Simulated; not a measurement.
# TePb: the cell at several levels of theory, part 2 of 4

Plane waves.

## (3) Relaxing with r2SCAN

Start: the result of step 2.

File input.yaml:

```yaml
crystal:
  lattice:
    - [0.0, 3.2860552957, 3.2860552957]
    - [3.2860552957, 0.0, 3.2860552957]
    - [3.2860552957, 3.2860552957, 0.0]
  atoms:
    - { symbol: Te, position: [0.5, 0.5, 0.5] }
    - { symbol: Pb, position: [0.0, 0.0, 0.0] }
kpoints:
  mp_grid: { grid: [6, 6, 6] }
hamiltonian:
  xc: r2scan
scf:
  occupations: { method: fermi_dirac, width: 0.02 }
relax:
  f_tol: 0.005
  cell: {}
```

On the command line:

```bash
> dft run input.yaml --threads 2 --pin off --max-ram 2211MiB --backend cpu --events-out ev --progress --plain --runs-dir out
```

What it wrote:

```text
Warning: RAYON_NUM_THREADS=2 ignored (pool sized by the plan → 2); use --threads N
Engine: dft, x86_64-unknown-linux-gnu
Pseudopotentials: kind: paw
Pseudopotential: Te, paw, valence charge 16, recommended cutoff 500 eV (meta_gga), Te.paw
Pseudopotential: Pb, paw, valence charge 14, recommended cutoff 500 eV (meta_gga), Pb.paw
Functional definition: r2SCAN
  parameter k0 = 0.174
  parameter k1 = 0.065
  parameter a1 = 4.9479
  exchange = r2scan_x(k0 = k0, k1 = k1, a1 = a1)
  correlation = r2scan_c
Crystal: 2 atoms, lattice volume = 70.967 Å³
Basis set: ecut = 500 eV, 1807 PW (Γ), exchange–correlation on 144×144×144 points (64 copies of the dense FFT grid, shifted against one another)
Bands: 19, of which v1, the nominal top of the filled ones, is band 15 counted from 1 (14 counted from 0)
Symmetry: 48 space group operations
Space group: Fm-3m (ITA 225), of the structure as read, at distance tolerance 4.1e-5 Å
k-points: 16 of 216
Non-local potential: Te, projectors of the file, l = 0: 2, l = 1: 2, l = 2: 2, l = 3: 2
Non-local potential: Pb, projectors of the file, l = 0: 2, l = 1: 2, l = 2: 2, l = 3: 2
PAW form: soft (Blöchl's): semilocal exchange-correlation on the pseudo side does not see the compensation charge
PAW frozen core: Te, regenerated for the run's functional (the file was generated under x = pbe(κ = 0.804, μ = 0.2195149727645171), c = pbe(β = 0.06672455060314922))
PAW frozen core: Pb, regenerated for the run's functional (the file was generated under x = pbe(κ = 0.804, μ = 0.2195149727645171), c = pbe(β = 0.06672455060314922))
PAW one-centre angular grid: Te, 590 points (default); XC on 160 Gauss nodes
PAW one-centre angular grid: Pb, 590 points (default); XC on 160 Gauss nodes
Initial density: superposition of atomic densities (neutral atoms: chi_scale 0, normalization atom), corrected by the library's trained network
Initial wavefunctions: pseudopotential atomic-orbital guess
Functional: x = r2scan, c = r2scan; τ floored in thin density (d = 2e-4 eV/Å³)
SCF iter   1: F=—  HF=-18916.683976 eV  |F-HF|=—  |Δ(HF+E_count)|=         —  Δρ=4.77e-3  dr2=1.19e-2  dr2_τ=1.09e-3  ethr=1.77e-3  ⟨swp⟩=7.2  Hψ=1660  notcnv=0
preconditioner: auto → none  [insulator: Δε(μ)=1.115 eV  Ē_g=15.357 eV  σ=0.020 eV  W_gap=1.00  n_scr=14 (ndim 8)  ℏωp=19.7 eV  f_vac=0.020  D(μ)=0.00/eV (n_scr^D=0)  ε∞_Penn≈2.6]
SCF iter   2: F=—  HF=-18916.684234 eV  |F-HF|=—  |Δ(HF+E_count)|=   2.57e-4  Δρ=1.34e-3  dr2=1.07e-3  dr2_τ=9.02e-5  ethr=3.96e-5  ⟨swp⟩=2.6  Hψ=671  notcnv=0
SCF iter   3: F=—  HF=-18916.684408 eV  |F-HF|=—  |Δ(HF+E_count)|=   1.74e-4  Δρ=4.65e-4  dr2=7.69e-5  dr2_τ=6.26e-6  ethr=3.56e-6  ⟨swp⟩=2.1  Hψ=521  notcnv=0
SCF iter   4: F=—  HF=-18916.684450 eV  |F-HF|=—  |Δ(HF+E_count)|=   4.23e-5  Δρ=1.22e-4  dr2=5.06e-6  dr2_τ=1.15e-7  ethr=2.56e-7  ⟨swp⟩=2.4  Hψ=537  notcnv=0
SCF iter   5: F=—  HF=-18916.684455 eV  |F-HF|=—  |Δ(HF+E_count)|=   5.02e-6  Δρ=3.42e-5  dr2=2.18e-6  dr2_τ=1.98e-8  ethr=1.69e-8  ⟨swp⟩=2.9  Hψ=607  notcnv=0
SCF iter   6: F=-18916.684454 eV  HF=-18916.684454 eV  |F-HF|=4.92e-9  |Δ(HF+E_count)|=   8.32e-7  Δρ=8.17e-6  dr2=2.93e-8  dr2_τ=8.42e-10  ethr=3.33e-10  ⟨swp⟩=4.1  Hψ=1366  notcnv=0
SCF 1 converged in 6 iterations: F = -18916.684454 eV  dr2 = 2.93e-8
relax step   1: F+E_penalty+E_count = -18916.68445446 eV  Δ(F+E_penalty+E_count) = +0.000e0 eV  max|allowed force component| = 8.651e-29 eV/Å  Δτ_max = 0.0000 Å  P = -0.684 GPa  Ω = 70.967 Å³  (6 SCF iters, dr2 threshold 1.00e-7 eV, accepted)
Crystal: 2 atoms, lattice volume = 69.502 Å³
Initial density: handed on by an earlier stage of this run
Initial wavefunctions: those handed on with the density
iter 1 solved again at ethr=1.62e-6 eV; its pass at ethr=3.10e-3 eV (dr2=4.85e-4 eV) is discarded
SCF iter   1: F=—  HF=-18916.677511 eV  |F-HF|=—  |Δ(HF+E_count)|=         —  Δρ=5.68e-4  dr2=4.69e-4  dr2_τ=3.14e-3  ethr=1.62e-6  ⟨swp⟩=2.1  Hψ=1921  notcnv=0
automatic band count: iteration 1 solves 18 bands in place of 19: the levels show a gap, and the empty bands left out lie too high to hold charge; the band table lists the bands solved (type scf.n_extra_bands for more)
preconditioner: auto → none  [insulator: Δε(μ)=1.060 eV  Ē_g=14.662 eV  σ=0.020 eV  W_gap=1.00  n_scr=14 (ndim 8)  ℏωp=19.9 eV  f_vac=0.017  D(μ)=0.00/eV (n_scr^D=0)  ε∞_Penn≈2.8]
SCF iter   2: F=—  HF=-18916.687002 eV  |F-HF|=—  |Δ(HF+E_count)|=   9.49e-3  Δρ=3.67e-4  dr2=2.65e-4  dr2_τ=9.24e-6  ethr=1.56e-6  ⟨swp⟩=2.5  Hψ=512  notcnv=0
SCF iter   3: F=—  HF=-18916.686945 eV  |F-HF|=—  |Δ(HF+E_count)|=   5.71e-5  Δρ=1.62e-4  dr2=3.86e-5  dr2_τ=6.32e-7  ethr=8.82e-7  ⟨swp⟩=2.0  Hψ=337  notcnv=0
SCF iter   4: F=—  HF=-18916.686950 eV  |F-HF|=—  |Δ(HF+E_count)|=   5.38e-6  Δρ=4.11e-5  dr2=1.78e-6  dr2_τ=8.96e-8  ethr=1.29e-7  ⟨swp⟩=2.0  Hψ=368  notcnv=0
SCF iter   5: F=—  HF=-18916.686950 eV  |F-HF|=—  |Δ(HF+E_count)|=   5.83e-8  Δρ=2.26e-5  dr2=8.82e-7  dr2_τ=1.27e-8  ethr=5.92e-9  ⟨swp⟩=1.7  Hψ=319  notcnv=0
SCF iter   6: F=-18916.686950 eV  HF=-18916.686950 eV  |F-HF|=7.24e-8  |Δ(HF+E_count)|=   1.21e-7  Δρ=1.02e-5  dr2=1.65e-7  dr2_τ=1.91e-9  ethr=6.67e-10  ⟨swp⟩=3.5  Hψ=1094  notcnv=0
SCF 2 converged in 6 iterations: F = -18916.686950 eV  dr2 = 1.65e-7
relax step   2: F+E_penalty+E_count = -18916.68694993 eV  Δ(F+E_penalty+E_count) = -2.495e-3 eV  max|allowed force component| = 5.654e-29 eV/Å  Δτ_max = 0.0000 Å  P = +0.174 GPa  Ω = 69.502 Å³  energy of the carried Pulay correction = +9.339e-5 eV  (6 SCF iters, dr2 threshold 2.00e-7 eV, accepted)
Crystal: 2 atoms, lattice volume = 69.794 Å³
iter 1 solved again at ethr=1.12e-7 eV; its pass at ethr=3.10e-3 eV (dr2=3.36e-5 eV) is discarded
SCF iter   1: F=—  HF=-18916.686692 eV  |F-HF|=—  |Δ(HF+E_count)|=         —  Δρ=1.11e-4  dr2=1.72e-5  dr2_τ=1.29e-4  ethr=1.12e-7  ⟨swp⟩=3.0  Hψ=1890  notcnv=0
automatic band count: iteration 1 solves 18 bands in place of 19: the levels show a gap, and the empty bands left out lie too high to hold charge; the band table lists the bands solved (type scf.n_extra_bands for more)
preconditioner: auto → none  [insulator: Δε(μ)=1.094 eV  Ē_g=14.643 eV  σ=0.020 eV  W_gap=1.00  n_scr=14 (ndim 8)  ℏωp=19.9 eV  f_vac=0.020  D(μ)=0.00/eV (n_scr^D=0)  ε∞_Penn≈2.8]
SCF iter   2: F=—  HF=-18916.687089 eV  |F-HF|=—  |Δ(HF+E_count)|=   3.97e-4  Δρ=7.54e-5  dr2=1.13e-5  dr2_τ=3.41e-7  ethr=5.75e-8  ⟨swp⟩=2.6  Hψ=463  notcnv=0
SCF iter   3: F=—  HF=-18916.687086 eV  |F-HF|=—  |Δ(HF+E_count)|=   2.47e-6  Δρ=3.46e-5  dr2=1.81e-6  dr2_τ=2.40e-8  ethr=3.76e-8  ⟨swp⟩=2.0  Hψ=345  notcnv=0
SCF iter   4: F=—  HF=-18916.687086 eV  |F-HF|=—  |Δ(HF+E_count)|=   8.76e-8  Δρ=9.69e-6  dr2=8.28e-8  dr2_τ=3.85e-9  ethr=6.04e-9  ⟨swp⟩=2.0  Hψ=368  notcnv=0
SCF iter   5: F=-18916.687086 eV  HF=-18916.687086 eV  |F-HF|=2.26e-8  |Δ(HF+E_count)|=  4.33e-10  Δρ=5.07e-6  dr2=4.29e-8  dr2_τ=5.81e-10  ethr=2.52e-10  ⟨swp⟩=4.1  Hψ=996  notcnv=0
SCF 3 converged in 5 iterations: F = -18916.687086 eV  dr2 = 4.29e-8
relax step   3: F+E_penalty+E_count = -18916.68708613 eV  Δ(F+E_penalty+E_count) = -1.362e-4 eV  max|allowed force component| = 1.190e-29 eV/Å  Δτ_max = 0.0000 Å  P = -0.004 GPa  Ω = 69.794 Å³  energy of the carried Pulay correction = +7.460e-5 eV  (5 SCF iters, dr2 threshold 7.57e-8 eV, accepted)
Initial wavefunctions: pseudopotential atomic-orbital guess (no wavefunctions were taken with the density)
iter 1 solved again at ethr=1.91e-7 eV; its pass at ethr=3.10e-3 eV (dr2=5.73e-5 eV) is discarded
SCF iter   1: F=—  HF=-18916.687025 eV  |F-HF|=—  |Δ(HF+E_count)|=         —  Δρ=8.74e-6  dr2=4.25e-8  dr2_τ=3.98e-8  ethr=1.91e-7  ⟨swp⟩=3.6  Hψ=2503  notcnv=0
preconditioner: auto → none  [insulator: Δε(μ)=1.090 eV  Ē_g=15.363 eV  σ=0.020 eV  W_gap=1.00  n_scr=14 (ndim 8)  ℏωp=19.9 eV  f_vac=0.020  D(μ)=0.00/eV (n_scr^D=0)  ε∞_Penn≈2.7]
SCF iter   2: F=—  HF=-18916.687020 eV  |F-HF|=—  |Δ(HF+E_count)|=   4.70e-6  Δρ=4.11e-6  dr2=3.89e-9  dr2_τ=8.41e-10  ethr=1.42e-10  ⟨swp⟩=3.2  Hψ=655  notcnv=0
SCF iter   3: F=—  HF=-18916.687020 eV  |F-HF|=—  |Δ(HF+E_count)|=   3.40e-9  Δρ=1.85e-6  dr2=7.26e-10  dr2_τ=1.46e-10  ethr=1.30e-11  ⟨swp⟩=2.0  Hψ=455  notcnv=0
SCF iter   4: F=-18916.687020 eV  HF=-18916.687020 eV  |F-HF|=1.46e-11  |Δ(HF+E_count)|=   1.43e-9  Δρ=2.63e-7  dr2=1.74e-11  dr2_τ=3.09e-12  ethr=1.00e-12  ⟨swp⟩=5.1  Hψ=1634  notcnv=0
SCF 4 converged in 4 iterations: F = -18916.687020 eV  dr2 = 1.74e-11
relax step   4: F+E_penalty+E_count = -18916.68702021 eV  Δ(F+E_penalty+E_count) = +6.591e-5 eV  max|allowed force component| = 1.118e-29 eV/Å  Δτ_max = 0.0000 Å  P = -0.005 GPa  Ω = 69.794 Å³  stress off target by 5.42e-3 GPa  SCF on the basis re-selected at this cell (its energy is not comparable with the rows above)  (4 SCF iters)
basis re-selected at this cell: Δ(F+E_penalty+E_count) = +6.591e-5 eV, ΔP = -0.002 GPa vs the last step (what re-selecting the basis moved, of the pressure what is left beyond the Pulay correction that the steps carried, after the strain that the cell walked since its last selection, with what the two solves' SCF thresholds leave and, on support functions, any second-order correction that the steps lacked; it is no measure of the basis error at this ecutwfc). This SCF's stress stands 5.42e-3 GPa from its target on what of the cell is left free (relax.cell.stress_tol is 5.00e-2 GPa) and its largest allowed force component is 1.12e-29 eV/Å (relax.f_tol is 5.00e-3 eV/Å): within both
SCF converged after 4 iterations
Free energy (F): -18916.687020 eV
Harris-Foulkes:  -18916.687020 eV  (|F-HF|=1.46e-11)
Internal energy: -18916.687020 eV  (E = F + TS)
E sigma→0 (E₀):  -18916.687020 eV
Fermi energy:    8.586191 eV
--- Per-component energies (eV) ---
  E_band       = -350.180659
  E_kinetic    = 466.672279
  E_local      = -2438.544655  (includes V_loc(G=0)·N_el)
  E_nonlocal   = 40.527868
  E_hartree    = 1276.282008
  E_xc         = -323.643181
  E_vxc        = -256.721858  (∫ρ·V_xc dr)
  E_paw        = -15118.488317  (= ΣΔE_a)
  E_vpaw       = -731.978052  (= ΣTr[D̂ρ^β])
  E_aug_tail   = -0.000022  (compensation charges beyond the density's cutoff)
  E_vtau       = 17.299640  (kinetic-family band-sum trace: ∫τ·v_τ [+ j·A + Jᵃ·Aᵃ] dr)
  E_ewald      = -2820.743358
  E_core_change = 1.250358  (= ΣΔE_core)
  E_smearing   = -0.000000  (= −TS)
  E_closure    = 0.000000  (closes the sum)
  Σ components = -18916.687020   (vs F -18916.687020, Δ=0.00e0)
--- Forces (eV/Å), atoms counted from 1 ---
  atom   1  Te     0.00000000    -0.00000000     0.00000000
  atom   2  Pb    -0.00000000     0.00000000     0.00000000
  max |Σ_I F_I| component: 1.97e-29 eV/Å
--- Stress (GPa, compression-positive) ---
       -0.005417      -0.000000      -0.000000
       -0.000000      -0.005417       0.000000
       -0.000000      -0.000000      -0.005417
  P = ⅓ Tr σ = -0.0054 GPa (-0.054 kbar)
--- Relaxed structure (3 steps of the walk, 3 accepted, 1 SCFs on fresh bases) ---
  F+E_penalty+E_count = -18916.68702021 eV   max|allowed force component| = 1.118e-29 eV/Å   (the final SCF, on the basis selected at the relaxed cell)
  cell:  # Å, volume = 69.7941 Å³
    - [-2.2929174148030154e-34, 3.2678555437982317, 3.2678555437982317]
    - [3.2678555437982317, -2.0335557907782413e-34, 3.2678555437982317]
    - [3.2678555437982317, 3.2678555437982317, -2.501755792647851e-35]
  atoms:
    - { symbol: Te, position: [0.5, 0.5, 0.5] }
    - { symbol: Pb, position: [5.616712736978258e-35, 1.4652294096231427e-35, -4.88409803215747e-35] }
```

It took 6 s on 2 threads of Intel Xeon 6975P-C (Granite Rapids), shared host; peak memory 0.61 GiB.

The steps:

| step | energy change (meV/atom) | largest force (eV/Å) | pressure (GPa) | volume (Å³/atom) |
| --- | --- | --- | --- | --- |
| 1 | 0.0 | 0.0000 | -0.68 | 35.483 |
| 2 | -1.2 | 0.0000 | 0.17 | 34.751 |
| 3 | -1.3 | 0.0000 | 0.00 | 34.897 |
| 4 | -1.3 | 0.0000 | -0.01 | 34.897 |

The table lists every geometry solved, with passes on a fresh basis, whose energies don't compare exactly with the rows above.

```
                       before   after   change
                a (Å)   6.572   6.536  -0.55 %
     volume (Å³/atom)  35.483  34.897  -1.65 %
shortest distance (Å)   3.286   3.268  -0.55 %
          space group   Fm-3m   Fm-3m     same
```

(Part 2 of 4 ends here.)
